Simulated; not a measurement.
# HoTaGe3: a trial structure relaxed, part 2 of 3

The task: take a trial cell of HoTaGe3 to zero force and stress.

DFT PBE, scalar-relativistic, plane waves, PAW; 4f electrons in the core of a trivalent norm-conserving potential. The steps go on from the part before.

## (3) Coarse relaxation

Input file input.yaml:

```yaml
crystal:
  lattice:
    - [4.41355147, 0.0, 0.0]
    - [0.0, 4.41355147, 0.0]
    - [0.0, 0.0, 4.41355147]
  atoms:
    - { symbol: Ho, position: [0.0, 0.0, 0.0] }
    - { symbol: Ta, position: [0.5, 0.5, 0.5] }
    - { symbol: Ge, position: [0.5, 0.5, 0.0] }
    - { symbol: Ge, position: [0.0, 0.5, 0.5] }
    - { symbol: Ge, position: [0.5, 0.0, 0.5] }
basis:
  ecutwfc: 690
kpoints:
  mp_grid: { grid: [4, 4, 4] }
hamiltonian:
  xc: pbe
  pseudopotentials:
    kind: paw
    paw: { Ho: "pseudopotentials/pbe/nc/lanthanide_3plus/Ho.nc.paw" }
scf:
  occupations: { method: gaussian, width: 0.1 }
  lower_state_search: "off"
output:
  forces: true
  stress: true
  eigenvalues: true
relax:
  adjacent_minimum: "off"
  f_tol: 0.04
  max_steps: 70
  cell: { stress_tol: 0.4 }
```

Run with:

```console
$ dft run input.yaml --threads 1 --pin off --max-ram 2560MiB --backend cpu --events-out ev --progress --plain --runs-dir out
```

Log:

```text
Warning: RAYON_NUM_THREADS=1 ignored (pool sized by the plan → 1); use --threads N
Ho: read from a norm-conserving record beside PAW files; such a site has no one-centre terms, and under a hybrid no exact exchange with its core (scaled_semilocal), whatever hamiltonian.pseudopotentials.frozen_core_exchange says
Engine: dft, aarch64-unknown-linux-gnu
Pseudopotentials: kind: paw
Pseudopotential: Ho, nc, valence charge 11, recommended cutoff 680.284656 eV (normal), <dir>
Pseudopotential: Ta, paw, valence charge 13, recommended cutoff 420 eV (normal), Ta.paw
Pseudopotential: Ge, paw, valence charge 14, recommended cutoff 420 eV (normal), Ge.paw
Functional definition: PBE
  parameter kappa = 0.804
  parameter beta = 0.06672455060314922
  exchange = pbe_x(kappa = kappa, mu = beta*pi^2/3)
  correlation = pbe_c(beta = beta)
Crystal: 5 atoms, lattice volume = 85.973 Å³
Basis set: ecut = 690 eV, 3575 PW (Γ), exchange–correlation on 80×80×80 points (8 copies of the dense FFT grid, shifted against one another)
Bands: 40, of which v1, the nominal top of the filled ones, is band 33 counted from 1 (32 counted from 0)
Symmetry: 48 space group operations
Space group: Pm-3m (ITA 221), of the structure as read, at distance tolerance 4.4e-5 Å
k-points: 10 of 64
Non-local potential: Ho, projectors of the file, l = 0: 2, l = 1: 2, l = 2: 2, l = 3: 1
Non-local potential: Ta, projectors of the file, l = 0: 3, l = 1: 2, l = 2: 2, l = 3: 1
Non-local potential: Ge, projectors of the file, l = 0: 2, l = 1: 2, l = 2: 3, l = 3: 1
PAW form: soft (Blöchl's): semilocal exchange-correlation on the pseudo side does not see the compensation charge
PAW one-centre angular grid: Ta, 590 points (default); XC on 64 Gauss nodes
PAW one-centre angular grid: Ge, 590 points (default); XC on 64 Gauss nodes
Initial density: superposition of atomic densities (chi_scale 0.1, normalization cell, long waves kept (reshape's long-wave potential 0.00 eV rms))
Initial wavefunctions: pseudopotential atomic-orbital guess
Functional: x = pbe(κ = 0.804, μ = 0.2195149727645171), c = pbe(β = 0.06672455060314922)
SCF iter   1: F=—  HF=-24016.333698 eV  |F-HF|=—  |Δ(HF+E_count)|=         —  Δρ=7.80e-2  dr2=1.38e1  ethr=3.10e-3  ⟨swp⟩=5.8  Hψ=1457  notcnv=0
preconditioner: auto → Resta (q_TF=auto, 2.611 Å⁻¹)  ε∞=3.4  [insulator: Δε(μ)=0.195 eV  Ē_g=19.180 eV  σ=0.100 eV  W_gap=0.64  n_scr=26 (ndim 8)  ℏωp=30.0 eV  f_vac=0.000  D(μ)=5.78/eV (n_scr^D=80)  ε∞_Penn≈3.4]
SCF iter   2: F=—  HF=-24013.674923 eV  |F-HF|=—  |Δ(HF+E_count)|=    2.66e0  Δρ=2.40e-2  dr2=3.91e-1  ethr=3.10e-3  ⟨swp⟩=3.8  Hψ=931  notcnv=0  defer=15
preconditioner: auto → Kerker (q_TF=auto, 2.611 Å⁻¹)  [metal: Δε(μ)=0.077 eV  Ē_g=19.812 eV  σ=0.100 eV  W_gap=0.41  n_scr=26 (ndim 8)  ℏωp=30.0 eV  f_vac=0.000  D(μ)=1.91/eV (n_scr^D=6)]
SCF iter   3: F=—  HF=-24013.565310 eV  |F-HF|=—  |Δ(HF+E_count)|=   1.10e-1  Δρ=1.49e-2  dr2=1.41e-1  ethr=5.92e-4  ⟨swp⟩=2.2  Hψ=809  notcnv=0  defer=16
SCF iter   4: F=—  HF=-24013.535219 eV  |F-HF|=—  |Δ(HF+E_count)|=   3.01e-2  Δρ=3.99e-3  dr2=9.40e-3  ethr=2.13e-4  ⟨swp⟩=2.0  Hψ=743  notcnv=0  defer=16
SCF iter   5: F=—  HF=-24013.530312 eV  |F-HF|=—  |Δ(HF+E_count)|=   4.91e-3  Δρ=9.67e-4  dr2=8.05e-4  ethr=1.42e-5  ⟨swp⟩=2.0  Hψ=678  notcnv=0  defer=16
SCF iter   6: F=—  HF=-24013.530261 eV  |F-HF|=—  |Δ(HF+E_count)|=   5.10e-5  Δρ=3.75e-4  dr2=1.11e-4  ethr=1.22e-6  ⟨swp⟩=2.0  Hψ=677  notcnv=0  defer=16
SCF iter   7: F=—  HF=-24013.530270 eV  |F-HF|=—  |Δ(HF+E_count)|=   9.31e-6  Δρ=8.88e-5  dr2=9.53e-6  ethr=1.68e-7  ⟨swp⟩=2.2  Hψ=666  notcnv=0  defer=16
SCF iter   8: F=—  HF=-24013.530249 eV  |F-HF|=—  |Δ(HF+E_count)|=   2.06e-5  Δρ=1.81e-5  dr2=3.21e-7  ethr=1.44e-8  ⟨swp⟩=2.0  Hψ=609  notcnv=0  defer=16
SCF iter   9: F=-24013.530249 eV  HF=-24013.530249 eV  |F-HF|=4.16e-9  |Δ(HF+E_count)|=   1.81e-8  Δρ=3.69e-6  dr2=1.23e-8  ethr=1.52e-10  ⟨swp⟩=11.9  Hψ=1936  notcnv=0
SCF 1 converged in 9 iterations: F = -24013.530249 eV  dr2 = 1.23e-8
relax step   1: F+E_penalty+E_count = -24013.53024942 eV  Δ(F+E_penalty+E_count) = +0.000e0 eV  max|allowed force component| = 3.455e-29 eV/Å  Δτ_max = 0.0000 Å  P = +51.403 GPa  Ω = 85.973 Å³  (9 SCF iters, dr2 threshold 1.00e-7 eV, accepted)
Crystal: 5 atoms, lattice volume = 99.170 Å³
Basis set: ecut = 690 eV, 4067 PW (Γ), exchange–correlation on 80×80×80 points (8 copies of the dense FFT grid, shifted against one another)
Initial density: handed on by an earlier stage of this run
Initial wavefunctions: those handed on with the density
iter 1 solved again at ethr=1.13e-3 eV; its pass at ethr=3.10e-3 eV (dr2=7.48e-1 eV) is discarded
SCF iter   1: F=—  HF=-24016.667064 eV  |F-HF|=—  |Δ(HF+E_count)|=         —  Δρ=1.72e-2  dr2=7.45e-1  ethr=1.13e-3  ⟨swp⟩=1.2  Hψ=2229  notcnv=0
preconditioner: auto → Resta (q_TF=auto, 2.549 Å⁻¹)  ε∞=3.0  [insulator: Δε(μ)=0.288 eV  Ē_g=19.818 eV  σ=0.100 eV  W_gap=0.63  n_scr=26 (ndim 8)  ℏωp=27.9 eV  f_vac=0.000  D(μ)=5.46/eV (n_scr^D=56)  ε∞_Penn≈3.0]
SCF iter   2: F=—  HF=-24016.503315 eV  |F-HF|=—  |Δ(HF+E_count)|=   1.64e-1  Δρ=4.24e-3  dr2=3.76e-2  ethr=1.13e-3  ⟨swp⟩=3.3  Hψ=684  notcnv=0
SCF iter   3: F=—  HF=-24016.493372 eV  |F-HF|=—  |Δ(HF+E_count)|=   9.94e-3  Δρ=1.94e-3  dr2=3.98e-3  ethr=5.70e-5  ⟨swp⟩=2.0  Hψ=707  notcnv=0
SCF iter   4: F=—  HF=-24016.492692 eV  |F-HF|=—  |Δ(HF+E_count)|=   6.80e-4  Δρ=7.00e-4  dr2=4.77e-4  ethr=6.03e-6  ⟨swp⟩=2.7  Hψ=732  notcnv=0
SCF iter   5: F=—  HF=-24016.492755 eV  |F-HF|=—  |Δ(HF+E_count)|=   6.32e-5  Δρ=1.35e-4  dr2=1.36e-5  ethr=7.23e-7  ⟨swp⟩=2.5  Hψ=699  notcnv=0
SCF iter   6: F=—  HF=-24016.492757 eV  |F-HF|=—  |Δ(HF+E_count)|=   1.77e-6  Δρ=3.75e-5  dr2=1.41e-6  ethr=2.05e-8  ⟨swp⟩=3.0  Hψ=771  notcnv=0
SCF iter   7: F=-24016.492756 eV  HF=-24016.492756 eV  |F-HF|=2.87e-8  |Δ(HF+E_count)|=   9.61e-7  Δρ=7.57e-6  dr2=6.24e-8  ethr=7.58e-10  ⟨swp⟩=10.0  Hψ=2101  notcnv=0
SCF 2 converged in 7 iterations: F = -24016.492756 eV  dr2 = 6.24e-8
relax step   2: F+E_penalty+E_count = -24016.49275586 eV  Δ(F+E_penalty+E_count) = -2.963e0 eV  max|allowed force component| = 5.969e-30 eV/Å  Δτ_max = 0.0000 Å  P = +23.435 GPa  Ω = 99.170 Å³  energy of the carried Pulay correction = -4.280e-4 eV  (7 SCF iters, dr2 threshold 5.00e-7 eV, accepted)
Crystal: 5 atoms, lattice volume = 113.739 Å³
Basis set: ecut = 690 eV, 4697 PW (Γ), exchange–correlation on 80×80×80 points (8 copies of the dense FFT grid, shifted against one another)
iter 1 solved again at ethr=1.28e-3 eV; its pass at ethr=3.10e-3 eV (dr2=8.45e-1 eV) is discarded
SCF iter   1: F=—  HF=-24017.913860 eV  |F-HF|=—  |Δ(HF+E_count)|=         —  Δρ=1.55e-2  dr2=8.40e-1  ethr=1.28e-3  ⟨swp⟩=1.3  Hψ=2237  notcnv=0
preconditioner: auto → Kerker (q_TF=auto, 2.492 Å⁻¹)  [metal: Δε(μ)=0.060 eV  Ē_g=19.278 eV  σ=0.100 eV  W_gap=0.31  n_scr=26 (ndim 8)  ℏωp=26.1 eV  f_vac=0.000  D(μ)=4.39/eV (n_scr^D=32)]
SCF iter   2: F=—  HF=-24017.778906 eV  |F-HF|=—  |Δ(HF+E_count)|=   1.35e-1  Δρ=4.77e-3  dr2=6.71e-2  ethr=1.27e-3  ⟨swp⟩=3.2  Hψ=625  notcnv=0
SCF iter   3: F=—  HF=-24017.766033 eV  |F-HF|=—  |Δ(HF+E_count)|=   1.29e-2  Δρ=1.71e-3  dr2=5.03e-3  ethr=1.02e-4  ⟨swp⟩=2.0  Hψ=553  notcnv=0
SCF iter   4: F=—  HF=-24017.765428 eV  |F-HF|=—  |Δ(HF+E_count)|=   6.05e-4  Δρ=6.75e-4  dr2=6.72e-4  ethr=7.62e-6  ⟨swp⟩=2.0  Hψ=666  notcnv=0
SCF iter   5: F=—  HF=-24017.765169 eV  |F-HF|=—  |Δ(HF+E_count)|=   2.59e-4  Δρ=2.84e-4  dr2=1.58e-4  ethr=1.02e-6  ⟨swp⟩=2.0  Hψ=602  notcnv=0
SCF iter   6: F=—  HF=-24017.765204 eV  |F-HF|=—  |Δ(HF+E_count)|=   3.48e-5  Δρ=7.16e-5  dr2=1.09e-5  ethr=2.39e-7  ⟨swp⟩=2.0  Hψ=627  notcnv=0
SCF iter   7: F=—  HF=-24017.765204 eV  |F-HF|=—  |Δ(HF+E_count)|=   6.19e-7  Δρ=2.03e-5  dr2=5.25e-7  ethr=1.65e-8  ⟨swp⟩=2.0  Hψ=550  notcnv=0
SCF iter   8: F=-24017.765204 eV  HF=-24017.765204 eV  |F-HF|=2.72e-8  |Δ(HF+E_count)|=   1.68e-7  Δρ=5.49e-6  dr2=6.52e-8  ethr=7.58e-10  ⟨swp⟩=8.6  Hψ=1862  notcnv=0
SCF 3 converged in 8 iterations: F = -24017.765204 eV  dr2 = 6.52e-8
relax step   3: F+E_penalty+E_count = -24017.76520443 eV  Δ(F+E_penalty+E_count) = -1.272e0 eV  max|allowed force component| = 9.177e-30 eV/Å  Δτ_max = 0.0000 Å  P = +6.220 GPa  Ω = 113.739 Å³  energy of the carried Pulay correction = -8.354e-4 eV  (8 SCF iters, dr2 threshold 5.00e-7 eV, accepted)
Crystal: 5 atoms, lattice volume = 120.104 Å³
Basis set: ecut = 690 eV, 4945 PW (Γ), exchange–correlation on 80×80×80 points (8 copies of the dense FFT grid, shifted against one another)
iter 1 solved again at ethr=2.01e-4 eV; its pass at ethr=3.10e-3 eV (dr2=1.33e-1 eV) is discarded
SCF iter   1: F=—  HF=-24017.932114 eV  |F-HF|=—  |Δ(HF+E_count)|=         —  Δρ=5.73e-3  dr2=1.32e-1  ethr=2.01e-4  ⟨swp⟩=1.4  Hψ=2095  notcnv=0
preconditioner: auto → Kerker (q_TF=auto, 2.469 Å⁻¹)  [metal: Δε(μ)=0.105 eV  Ē_g=5.744 eV  σ=0.100 eV  W_gap=0.43  n_scr=26 (ndim 8)  ℏωp=15.2 eV  f_vac=0.000  D(μ)=4.97/eV (n_scr^D=32)]
SCF iter   2: F=—  HF=-24017.912755 eV  |F-HF|=—  |Δ(HF+E_count)|=   1.94e-2  Δρ=1.48e-3  dr2=6.43e-3  ethr=2.01e-4  ⟨swp⟩=2.0  Hψ=482  notcnv=0
SCF iter   3: F=—  HF=-24017.911693 eV  |F-HF|=—  |Δ(HF+E_count)|=   1.06e-3  Δρ=6.74e-4  dr2=7.72e-4  ethr=9.75e-6  ⟨swp⟩=2.0  Hψ=546  notcnv=0
SCF iter   4: F=—  HF=-24017.911618 eV  |F-HF|=—  |Δ(HF+E_count)|=   7.47e-5  Δρ=2.65e-4  dr2=1.12e-4  ethr=1.17e-6  ⟨swp⟩=2.0  Hψ=667  notcnv=0
SCF iter   5: F=—  HF=-24017.911564 eV  |F-HF|=—  |Δ(HF+E_count)|=   5.36e-5  Δρ=1.02e-4  dr2=2.29e-5  ethr=1.70e-7  ⟨swp⟩=2.0  Hψ=613  notcnv=0
SCF iter   6: F=—  HF=-24017.911564 eV  |F-HF|=—  |Δ(HF+E_count)|=   3.43e-8  Δρ=2.59e-5  dr2=1.11e-6  ethr=3.47e-8  ⟨swp⟩=2.0  Hψ=572  notcnv=0
SCF iter   7: F=-24017.911564 eV  HF=-24017.911564 eV  |F-HF|=5.44e-9  |Δ(HF+E_count)|=   5.24e-8  Δρ=7.70e-6  dr2=9.37e-8  ethr=7.58e-10  ⟨swp⟩=6.3  Hψ=1744  notcnv=0
SCF 4 converged in 7 iterations: F = -24017.911564 eV  dr2 = 9.37e-8
relax step   4: F+E_penalty+E_count = -24017.91156437 eV  Δ(F+E_penalty+E_count) = -1.464e-1 eV  max|allowed force component| = 1.772e-29 eV/Å  Δτ_max = 0.0000 Å  P = +1.353 GPa  Ω = 120.104 Å³  energy of the carried Pulay correction = -9.957e-4 eV  (7 SCF iters, dr2 threshold 5.00e-7 eV, accepted)
Crystal: 5 atoms, lattice volume = 122.253 Å³
iter 1 solved again at ethr=2.21e-5 eV; its pass at ethr=3.10e-3 eV (dr2=1.46e-2 eV) is discarded
SCF iter   1: F=—  HF=-24017.922437 eV  |F-HF|=—  |Δ(HF+E_count)|=         —  Δρ=1.85e-3  dr2=1.45e-2  ethr=2.21e-5  ⟨swp⟩=2.0  Hψ=1881  notcnv=0
preconditioner: auto → Kerker (q_TF=auto, 2.462 Å⁻¹)  [metal: Δε(μ)=0.114 eV  Ē_g=5.674 eV  σ=0.100 eV  W_gap=0.49  n_scr=26 (ndim 8)  ℏωp=15.0 eV  f_vac=0.000  D(μ)=5.14/eV (n_scr^D=32)]
SCF iter   2: F=—  HF=-24017.920332 eV  |F-HF|=—  |Δ(HF+E_count)|=   2.10e-3  Δρ=4.73e-4  dr2=7.37e-4  ethr=2.19e-5  ⟨swp⟩=2.0  Hψ=483  notcnv=0
preconditioner: auto → Resta (q_TF=auto, 2.462 Å⁻¹)  ε∞=8.0  [insulator: Δε(μ)=0.119 eV  Ē_g=5.677 eV  σ=0.100 eV  W_gap=0.50  n_scr=26 (ndim 8)  ℏωp=15.0 eV  f_vac=0.000  D(μ)=5.00/eV (n_scr^D=32)  ε∞_Penn≈8.0]
SCF iter   3: F=—  HF=-24017.920207 eV  |F-HF|=—  |Δ(HF+E_count)|=   1.25e-4  Δρ=2.06e-4  dr2=7.33e-5  ethr=1.12e-6  ⟨swp⟩=2.0  Hψ=562  notcnv=0
SCF iter   4: F=—  HF=-24017.920184 eV  |F-HF|=—  |Δ(HF+E_count)|=   2.31e-5  Δρ=7.79e-5  dr2=8.48e-6  ethr=1.11e-7  ⟨swp⟩=2.0  Hψ=682  notcnv=0
SCF iter   5: F=—  HF=-24017.920179 eV  |F-HF|=—  |Δ(HF+E_count)|=   4.93e-6  Δρ=2.57e-5  dr2=1.06e-6  ethr=1.28e-8  ⟨swp⟩=2.0  Hψ=670  notcnv=0
SCF iter   6: F=-24017.920179 eV  HF=-24017.920179 eV  |F-HF|=5.61e-9  |Δ(HF+E_count)|=   1.03e-7  Δρ=6.24e-6  dr2=7.29e-8  ethr=7.58e-10  ⟨swp⟩=6.7  Hψ=1881  notcnv=0
SCF 5 converged in 6 iterations: F = -24017.920179 eV  dr2 = 7.29e-8
relax step   5: F+E_penalty+E_count = -24017.92017889 eV  Δ(F+E_penalty+E_count) = -8.615e-3 eV  max|allowed force component| = 1.983e-29 eV/Å  Δτ_max = 0.0000 Å  P = -0.041 GPa  Ω = 122.253 Å³  energy of the carried Pulay correction = -1.048e-3 eV  (6 SCF iters, dr2 threshold 5.00e-7 eV, accepted)
Basis set: ecut = 690 eV, 4945 PW (Γ), exchange–correlation on 90×90×90 points (8 copies of the dense FFT grid, shifted against one another)
Initial wavefunctions: pseudopotential atomic-orbital guess (no wavefunctions were taken with the density)
iter 1 solved again at ethr=1.12e-7 eV; its pass at ethr=3.10e-3 eV (dr2=7.41e-5 eV) is discarded
SCF iter   1: F=—  HF=-24017.937848 eV  |F-HF|=—  |Δ(HF+E_count)|=         —  Δρ=8.02e-4  dr2=5.90e-5  ethr=1.12e-7  ⟨swp⟩=3.6  Hψ=2843  notcnv=0
preconditioner: auto → Resta (q_TF=auto, 2.462 Å⁻¹)  ε∞=8.0  [insulator: Δε(μ)=0.119 eV  Ē_g=5.677 eV  σ=0.100 eV  W_gap=0.51  n_scr=26 (ndim 8)  ℏωp=15.0 eV  f_vac=0.000  D(μ)=4.97/eV (n_scr^D=32)  ε∞_Penn≈8.0]
SCF iter   2: F=—  HF=-24017.938567 eV  |F-HF|=—  |Δ(HF+E_count)|=   7.19e-4  Δρ=4.13e-4  dr2=1.52e-5  ethr=8.95e-8  ⟨swp⟩=2.0  Hψ=479  notcnv=0
SCF iter   3: F=—  HF=-24017.938819 eV  |F-HF|=—  |Δ(HF+E_count)|=   2.53e-4  Δρ=1.15e-5  dr2=1.20e-7  ethr=2.30e-8  ⟨swp⟩=2.4  Hψ=711  notcnv=0
SCF iter   4: F=—  HF=-24017.938772 eV  |F-HF|=—  |Δ(HF+E_count)|=   4.72e-5  Δρ=4.49e-6  dr2=1.50e-8  ethr=1.82e-10  ⟨swp⟩=2.4  Hψ=687  notcnv=0
SCF iter   5: F=-24017.938772 eV  HF=-24017.938772 eV  |F-HF|=3.27e-11  |Δ(HF+E_count)|=   7.94e-9  Δρ=1.00e-6  dr2=1.92e-9  ethr=4.85e-12  ⟨swp⟩=6.5  Hψ=1860  notcnv=0
SCF 6 converged in 5 iterations: F = -24017.938772 eV  dr2 = 1.92e-9
relax step   6: F+E_penalty+E_count = -24017.93877225 eV  Δ(F+E_penalty+E_count) = -1.859e-2 eV  max|allowed force component| = 1.336e-29 eV/Å  Δτ_max = 0.0000 Å  P = +0.193 GPa  Ω = 122.253 Å³  stress off target by 1.93e-1 GPa  SCF on the basis re-selected at this cell (its energy is not comparable with the rows above)  (5 SCF iters)
basis re-selected at this cell: Δ(F+E_penalty+E_count) = -1.859e-2 eV, ΔP = +0.234 GPa vs the last step (what re-selecting the basis moved, of the pressure what is left beyond the Pulay correction that the steps carried, after the strain that the cell walked since its last selection, with what the two solves' SCF thresholds leave and, on support functions, any second-order correction that the steps lacked; it is no measure of the basis error at this ecutwfc). The dense FFT grid was sized anew with the basis: this SCF ran on 45×45×45 points, the steps before it on 40×40×40, so part of this shift can come from that change (see relax.cell in the input reference). This SCF's stress stands 1.93e-1 GPa from its target on what of the cell is left free (relax.cell.stress_tol is 4.00e-1 GPa) and its largest allowed force component is 1.34e-29 eV/Å (relax.f_tol is 4.00e-2 eV/Å): within both
SCF converged after 5 iterations
Free energy (F): -24017.938772 eV
Harris-Foulkes:  -24017.938772 eV  (|F-HF|=3.27e-11)
Internal energy: -24017.913921 eV  (E = F + TS)
E sigma→0 (E₀):  -24017.926347 eV
Entropy (-TS):   -0.024851 eV (-4.970 meV/atom)
Fermi energy:    10.392080 eV
--- Per-component energies (eV) ---
  E_band       = -733.132657
  E_kinetic    = 988.978651
  E_local      = -9075.203548  (includes V_loc(G=0)·N_el)
  E_nonlocal   = 1280.634338
  E_hartree    = 3857.154531
  E_xc         = -744.863473
  E_vxc        = -598.990791  (∫ρ·V_xc dr)
  E_paw        = -14451.503203  (= ΣΔE_a)
  E_vpaw       = -1042.862811  (= ΣTr[D̂ρ^β])
  E_aug_tail   = 0.000088  (compensation charges beyond the density's cutoff)
  E_ewald      = -5873.111304
  E_smearing   = -0.024851  (= −TS)
  E_closure    = 0.000000  (closes the sum)
  Σ components = -24017.938772   (vs F -24017.938772, Δ=0.00e0)
--- Forces (eV/Å), atoms counted from 1 ---
  atom   1  Ho     0.00000000    -0.00000000     0.00000000
  atom   2  Ta     0.00000000    -0.00000000    -0.00000000
  atom   3  Ge     0.00000000     0.00000000     0.00000000
  atom   4  Ge    -0.00000000     0.00000000     0.00000000
  atom   5  Ge    -0.00000000    -0.00000000    -0.00000000
  max |Σ_I F_I| component: 7.23e-30 eV/Å
--- Stress (GPa, compression-positive) ---
        0.192656      -0.000000       0.000000
       -0.000000       0.192656       0.000000
        0.000000       0.000000       0.192656
  P = ⅓ Tr σ = 0.1927 GPa (1.927 kbar)
--- Band table (eV; the first three rows and the last of 10) ---
  k-point 0: bands = ["-57.2444", "-40.9454", "-23.9002", "-23.9002", "-23.9002", "-15.5990", "-15.5990", "-15.5990", "-14.1235", "-14.1235", "-14.1235", "-14.1227", "-14.1227", "-14.1055", "-14.0623", "-14.0603", "-14.0603", "-14.0481", "-14.0481", "-14.0481", "-14.0097", "-14.0097", "-14.0097", "-0.4030", "2.4291", "2.4291", "7.6618", "7.6618", "7.6618", "9.8650", "9.8650", "9.8650", "10.6236", "10.7517", "10.7517", "11.2205", "11.2205", "11.2205", "12.1335", "12.1335"]
  k-point 1: bands = ["-57.2443", "-40.9453", "-23.9107", "-23.9005", "-23.9005", "-15.6032", "-15.5994", "-15.5994", "-14.1234", "-14.1226", "-14.1226", "-14.1225", "-14.1205", "-14.1075", "-14.0612", "-14.0603", "-14.0482", "-14.0416", "-14.0416", "-14.0364", "-14.0143", "-14.0143", "-14.0097", "-0.0619", "2.2568", "2.5011", "7.0493", "7.7000", "7.7000", "8.8742", "8.8742", "9.2660", "10.0392", "10.1902", "11.3002", "11.8260", "11.8550", "11.8550", "12.3130", "12.9073"]
  k-point 2: bands = ["-57.2442", "-40.9453", "-23.9212", "-23.9007", "-23.9007", "-15.6074", "-15.5997", "-15.5997", "-14.1232", "-14.1222", "-14.1216", "-14.1216", "-14.1169", "-14.1109", "-14.0606", "-14.0602", "-14.0484", "-14.0290", "-14.0290", "-14.0250", "-14.0250", "-14.0118", "-14.0097", "0.4546", "1.8451", "2.5780", "7.1016", "7.9264", "7.9264", "8.1177", "8.1177", "8.5582", "8.6027", "10.2885", "11.4508", "11.8566", "11.8566", "12.0102", "13.0761", "13.9008"]
  k-point 9: bands = ["-57.2439", "-40.9452", "-23.9222", "-23.9222", "-23.9222", "-15.6047", "-15.6047", "-15.6047", "-14.1305", "-14.1197", "-14.1197", "-14.1175", "-14.1175", "-14.1175", "-14.0284", "-14.0284", "-14.0284", "-14.0220", "-14.0220", "-14.0220", "-14.0102", "-14.0102", "-14.0102", "2.3932", "2.3932", "2.3932", "4.9862", "6.2793", "6.2793", "6.2793", "7.7878", "7.7878", "10.1022", "12.1780", "12.1780", "12.2549", "12.2549", "12.2549", "13.0504", "13.0504"]
--- Relaxed structure (5 steps of the walk, 5 accepted, 1 SCFs on fresh bases) ---
  F+E_penalty+E_count = -24017.93877225 eV   max|allowed force component| = 1.336e-29 eV/Å   (the final SCF, on the basis selected at the relaxed cell)
  cell:  # Å, volume = 122.2533 Å³
    - [4.96310572812242, -1.1515456125815348e-33, -6.419766481290786e-35]
    - [-6.379642940782716e-34, 4.963105728122421, 0.0]
    - [1.4765462906968809e-33, 0.0, 4.963105728122421]
  atoms:
    - { symbol: Ho, position: [-5.0909529063586966e-36, -1.4545579733235356e-36, 6.36369113303436e-37] }
    - { symbol: Ta, position: [0.5, 0.5, 0.5] }
    - { symbol: Ge, position: [0.5, 0.5, -2.727296199855322e-37] }
    - { symbol: Ge, position: [-2.5909313899781896e-36, 0.5, 0.5] }
    - { symbol: Ge, position: [0.5, 1.3636481003219806e-37, 0.5] }
```

Run time: 33 s. Hardware: 1 thread of Arm Neoverse V1, shared host; peak memory 0.46 GiB.

Relaxation path:

| step | energy from step 1 (eV/cell) | largest force component (eV/Å) | pressure (GPa) | volume (Å³) |
| --- | --- | --- | --- | --- |
| 1 | 0.0000 | 0.0000 | 51.40 | 85.97 |
| 2 | -2.9625 | 0.0000 | 23.43 | 99.17 |
| 3 | -4.2350 | 0.0000 | 6.22 | 113.74 |
| 4 | -4.3813 | 0.0000 | 1.35 | 120.10 |
| 5 | -4.3899 | 0.0000 | -0.04 | 122.25 |
| 6 | -4.4085 | 0.0000 | 0.19 | 122.25 |

Step 1 is the start. Step 6 repeats the geometry before it on a plane-wave basis chosen anew for that cell, so its energy need not be comparable with the rows above.

|  | before | after | change |
| --- | --- | --- | --- |
| a (Å) | 4.414 | 4.963 | +12.5 % |
| b (Å) | 4.414 | 4.963 | +12.5 % |
| c (Å) | 4.414 | 4.963 | +12.5 % |
| volume (Å³/atom) | 17.19 | 24.45 | +42.2 % |
| shortest distance (Å) | 2.207 | 2.482 | +12.5 % |
| space group (0.01 Å) | Pm-3m | Pm-3m | same |

The run keeps the 48 symmetry operations of the start, so it could not have lowered the symmetry.

(Continued in part 3 of 3.)
